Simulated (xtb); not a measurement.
**GFN1-xTB run of CH2FNSn (SMILES N#[C][SnH2][F])**

Wanted: charged excitations of CH2FNSn. 

Program for the calculation: xtb 6.7.1.

4 further runs of the same task are left out: 4 set aside as unsound or not needed.

## Step 1: The structure to begin with

CH2FNSn has 6 atoms, charge 0, and is taken as a singlet. As SMILES, `N#[C][SnH2][F]`. Geometry: optimised at GFN1-xTB.

Bond lengths: N1–C2 1.148 Å, C2–Sn3 2.084 Å, Sn3–F4 1.890 Å, Sn3–H5 1.648 Å, Sn3–H6 1.648 Å. Angles: N1–C2–Sn3 177.7°, C2–Sn3–F4 102.3°, C2–Sn3–H5 113.9°, C2–Sn3–H6 113.9°, F4–Sn3–H5 101.4°, F4–Sn3–H6 101.4°, H5–Sn3–H6 120.3°.

## Step 2: Charged excitations at GFN1-xTB

.CHRG

```
0
```

.UHF

```
0
```

mol.xyz

```xyz
6

N      2.01264    -1.31027     1.10090
C      1.15462    -0.71104     0.62850
Sn    -0.35947     0.44800    -0.21301
F     -1.62146    -0.85681    -0.74060
H      0.04149     1.11739    -1.66444
H     -1.22782     1.31272     0.88866
```

Command:

```bash
xtb mol.xyz --vipea --gfn 1 --acc 0.1 | tee run.log
```

Log:

```text
* xtb version 6.7.1
   ID    Z sym.   atoms
    1    7 N      1
    2    6 C      2
    3   50 Sn     3
    4    9 F      4
    5    1 H      5, 6

           -------------------------------------------------
          |                Calculation Setup                |
           -------------------------------------------------

          program call               : xtb mol.xyz --vipea --gfn 1 --acc 0.1
          coordinate file            : mol.xyz
          omp threads                :                     1

           -------------------------------------------------
          |                 G F N 1 - x T B                 |
           -------------------------------------------------

      * Hamiltonian:
        H0-scaling (s, p, d)           1.850000    2.250000    2.000000
        zeta-weighting                 0.000000
      * Dispersion:
        s8                             2.400000
        a1                             0.630000
        a2                             5.000000
        s9                             0.000000
      * Repulsion:
        kExp                           1.500000
        rExp                           1.000000
      * Coulomb:
        alpha                          2.000000
        third order                    atomic
        anisotropic                    false
      * Halogen bond correction:
        rad-scale                      1.300000
        damping                        0.440000

          ...................................................
          :                      SETUP                      :
          :.................................................:
          :  # basis functions                  26          :
          :  # atomic orbitals                  25          :
          :  # shells                           13          :
          :  # electrons                        22          :
          :  # halogen bonds                     0          :
          :  max. iterations                   250          :
          :  Hamiltonian                  GFN1-xTB          :
          :  restarted?                      false          :
          :  GBSA solvation                  false          :
          :  PC potential                    false          :
          :  electronic temp.          300.0000000     K    :
          :  accuracy                    0.1000000          :
          :  -> integral cutoff          0.3500000E+02      :
          :  -> integral neglect         0.1000000E-08      :
          :  -> SCF convergence          0.1000000E-06 Eh   :
          :  -> wf. convergence          0.2000000E-05 e    :
          :  Broyden damping             0.4000000          :
          :  net charge                          0          :
          :  unpaired electrons                  0          :
          ...................................................

 iter      E             dE          RMSdq      gap      omega  full diag
   1    -14.0319919 -0.140320E+02  0.572E+00    4.55       0.0  T
   2    -14.0746500 -0.426582E-01  0.330E+00    5.32       1.0  T
   3    -14.0730740  0.157605E-02  0.141E+00    5.29       1.0  T
   4    -14.0750542 -0.198016E-02  0.415E-01    5.34       1.0  T
   5    -14.0758275 -0.773320E-03  0.552E-02    5.32       1.0  T
   6    -14.0758334 -0.596752E-05  0.320E-03    5.32      12.8  T
   7    -14.0758335 -0.522157E-07  0.817E-05    5.32     499.6  T
   8    -14.0758335 -0.158344E-10  0.521E-05    5.32     784.3  T
   9    -14.0758335 -0.398614E-11  0.397E-06    5.32   10275.3  T
  10    -14.0758335 -0.834888E-13  0.242E-07    5.32  100000.0  T

   *** convergence criteria satisfied after 10 iterations ***

         #    Occupation            Energy/Eh            Energy/eV
      -------------------------------------------------------------
         1        2.0000           -0.9671578             -26.3177
       ...           ...                  ...                  ...
         5        2.0000           -0.5320941             -14.4790
         6        2.0000           -0.5199991             -14.1499
         7        2.0000           -0.5130066             -13.9596
         8        2.0000           -0.5104083             -13.8889
         9        2.0000           -0.5068582             -13.7923
        10        2.0000           -0.4947425             -13.4626
        11        2.0000           -0.4779891             -13.0067 (HOMO)
        12                         -0.2824258              -7.6852 (LUMO)
        13                         -0.2740538              -7.4574
        14                         -0.2192640              -5.9665
        15                         -0.1781734              -4.8483
        16                         -0.1694800              -4.6118
       ...                                ...                  ...
        25                          1.2772526              34.7558
      -------------------------------------------------------------
                  HL-Gap            0.1955633 Eh            5.3215 eV
             Fermi-level           -0.3802075 Eh          -10.3460 eV

 SCC (total)                   0 d,  0 h,  0 min,  0.006 sec
 SCC setup                      ...        0 min,  0.000 sec (  1.099%)
 Dispersion                     ...        0 min,  0.000 sec (  0.414%)
 classical contributions        ...        0 min,  0.000 sec (  0.182%)
 integral evaluation            ...        0 min,  0.001 sec ( 24.003%)
 iterations                     ...        0 min,  0.002 sec ( 31.294%)
 molecular gradient             ...        0 min,  0.002 sec ( 41.174%)
 printout                       ...        0 min,  0.000 sec (  1.659%)

         :::::::::::::::::::::::::::::::::::::::::::::::::::::
         ::                     SUMMARY                     ::
         :::::::::::::::::::::::::::::::::::::::::::::::::::::
         :: total energy             -13.959457162340 Eh    ::
         :: gradient norm              0.000025308389 Eh/a0 ::
         :: HOMO-LUMO gap              5.321548938433 eV    ::
         ::.................................................::
         :: SCC energy               -14.075833491676 Eh    ::
         :: -> electrostatic           0.038787433596 Eh    ::
         :: repulsion energy           0.117923250403 Eh    ::
         :: dispersion energy         -0.001546921068 Eh    ::
         :: halogen bond corr.         0.000000000000 Eh    ::
         :: add. restraining           0.000000000000 Eh    ::
         :: total charge               0.000000000000 e     ::
         :::::::::::::::::::::::::::::::::::::::::::::::::::::

           -------------------------------------------------
          |        vertical delta SCC IP calculation        |
           -------------------------------------------------

 iter      E             dE          RMSdq      gap      omega  full diag
   1    -13.4596209 -0.134596E+02  0.182E+00    5.32       0.0  T
   2    -13.4058029  0.538179E-01  0.225E+00    4.91       1.0  T
   3    -13.4581138 -0.523108E-01  0.138E+00    5.32       1.0  T
   4    -13.4730464 -0.149326E-01  0.481E-01    5.26       1.0  T
   5    -13.4652770  0.776940E-02  0.764E-01    5.23       1.0  T
   6    -13.4740882 -0.881123E-02  0.265E-01    5.26       1.0  T
   7    -13.4749753 -0.887120E-03  0.139E-01    5.25       1.0  T
   8    -13.4746472  0.328160E-03  0.188E-01    5.26       1.0  T
   9    -13.4752025 -0.555343E-03  0.403E-02    5.25       1.0  T
  10    -13.4752298 -0.273133E-04  0.568E-03    5.25       7.2  T
  11    -13.4752296  0.218544E-06  0.574E-03    5.25       7.1  T
  12    -13.4752300 -0.417357E-06  0.271E-03    5.25      15.1  T
  13    -13.4752301 -0.110376E-06  0.112E-03    5.25      36.6  T
  14    -13.4752302 -0.188922E-07  0.197E-04    5.25     207.3  T
  15    -13.4752302 -0.701936E-09  0.126E-05    5.25    3249.2  T
  16    -13.4752302 -0.245315E-11  0.300E-06    5.25   13585.9  T
     SCC iter.                  ...        0 min,  0.002 sec
     gradient                   ...        0 min,  0.002 sec
------------------------------------------------------------------------
empirical IP shift (eV):    4.8455
delta SCC IP (eV):   11.4977
------------------------------------------------------------------------
           -------------------------------------------------
          |        vertical delta SCC EA calculation        |
           -------------------------------------------------

 iter      E             dE          RMSdq      gap      omega  full diag
   1    -14.1793011 -0.141793E+02  0.366E+00    0.15       0.0  T
   2    -14.2146670 -0.353659E-01  0.251E+00    0.47       1.0  T
   3    -14.2287703 -0.141033E-01  0.142E+00    0.30       1.0  T
   4    -14.2307944 -0.202412E-02  0.390E-01    0.36       1.0  T
   5    -14.2310570 -0.262650E-03  0.206E-01    0.36       1.0  T
   6    -14.2311529 -0.958410E-04  0.888E-02    0.37       1.0  T
   7    -14.2311450  0.785760E-05  0.740E-02    0.37       1.0  T
   8    -14.2311615 -0.164826E-04  0.154E-02    0.37       2.7  T
   9    -14.2311621 -0.611394E-06  0.120E-04    0.37     341.2  T
  10    -14.2311621 -0.129994E-10  0.837E-05    0.37     488.0  T
  11    -14.2311621 -0.191722E-10  0.548E-06    0.37    7446.4  T
  12    -14.2311621 -0.179412E-12  0.202E-07    0.37  100000.0  T
     SCC iter.                  ...        0 min,  0.002 sec
     gradient                   ...        0 min,  0.002 sec
------------------------------------------------------------------------
empirical EA shift (eV):    4.8455
delta SCC EA (eV):   -0.6188
------------------------------------------------------------------------
           -------------------------------------------------
          |                Property Printout                |
           -------------------------------------------------

    * Orbital Energies and Occupations

         #    Occupation            Energy/Eh            Energy/eV
      -------------------------------------------------------------
         1        2.0000           -0.7085600             -19.2809
         2        2.0000           -0.5546093             -15.0917
         3        2.0000           -0.5026862             -13.6788
         4        2.0000           -0.3110564              -8.4643
         5        2.0000           -0.3102276              -8.4417
         6        2.0000           -0.2939618              -7.9991
         7        2.0000           -0.2853085              -7.7636
         8        2.0000           -0.2785468              -7.5796
         9        2.0000           -0.2535180              -6.8986
        10        2.0000           -0.2520479              -6.8586
        11        2.0000           -0.2285710              -6.2197
        12        0.9992           -0.0295660              -0.8045 (HOMO)
        13        0.0008           -0.0160419              -0.4365 (LUMO)
        14                          0.0155282               0.4225
        15                          0.0675117               1.8371
        16                          0.0712855               1.9398
        17                          0.0939051               2.5553
        18                          0.1356294               3.6907
        19                          0.1677428               4.5645
        20                          0.2119034               5.7662
        21                          0.2678953               7.2898
        22                          0.7583162              20.6348
        23                          1.1868287              32.2953
       ...                                ...                  ...
        25                          1.5107370              41.1092
      -------------------------------------------------------------
                  HL-Gap            0.0135241 Eh            0.3680 eV
             Fermi-level           -0.0759362 Eh           -2.0663 eV

  Mulliken/CM5 charges         n(s)   n(p)   n(d)
     1N    -0.53616 -0.66083   1.680  3.857  0.000
     2C     0.05822  0.17186   1.089  2.852  0.000
     3Sn   -0.06235 -0.12827   1.834  1.840  0.389
     4F    -0.41380 -0.44647   1.828  5.585  0.000
     5H    -0.02295  0.03185   1.023  0.000  0.000
     6H    -0.02295  0.03186   1.023  0.000  0.000

Wiberg/Mayer (AO) data.
largest (>0.10) Wiberg bond orders for each atom

 ---------------------------------------------------------------------------
     #   Z sym  total        # sym  WBO       # sym  WBO       # sym  WBO
 ---------------------------------------------------------------------------
     1   7 N    2.815 --     2 C    2.561     3 Sn   0.186
     2   6 C    3.855 --     1 N    2.561     3 Sn   0.984     5 H    0.119
                             6 H    0.119
     3  50 Sn   3.326 --     2 C    0.984     4 F    0.783     6 H    0.686
                             5 H    0.686     1 N    0.186
     4   9 F    1.000 --     3 Sn   0.783
     5   1 H    1.012 --     3 Sn   0.686     2 C    0.119     6 H    0.112
     6   1 H    1.012 --     3 Sn   0.686     2 C    0.119     5 H    0.112
 ---------------------------------------------------------------------------

Topologies differ in total number of bonds
Writing topology from bond orders to xtbtopo.mol

 dipole moment from electron density (au)
     X       Y       Z
  -1.2756   2.1025  -0.7951  total (Debye):    6.569

           -------------------------------------------------
          | TOTAL ENERGY              -14.114785797962 Eh   |
          | GRADIENT NORM               0.195273385769 Eh/α |
          | HOMO-LUMO GAP               0.368008556553 eV   |
           -------------------------------------------------

------------------------------------------------------------------------
------------------------------------------------------------------------
 total:
 * wall-time:     0 d,  0 h,  0 min,  0.023 sec
 *  cpu-time:     0 d,  0 h,  0 min,  0.023 sec
 * ratio c/w:     1.000 speedup
 SCF:
 * wall-time:     0 d,  0 h,  0 min,  0.017 sec
 *  cpu-time:     0 d,  0 h,  0 min,  0.017 sec
 * ratio c/w:     1.000 speedup
```

Standard error:

```text
normal termination of xtb
```

Wall time 0.042 s (1 thread of Intel Xeon Platinum 8259CL at 2.50GHz (Skylake/Cascade Lake), shared host).

## Step 3: Outcome

At GFN1-xTB:

| quantity | value |
| --- | --- |
| total energy | -13.95946 Eh |
| dispersion energy | -4.06 kJ/mol |
| vertical ionisation energy (program's own) | 11.50 eV |
| vertical electron affinity (program's own) | -0.62 eV |
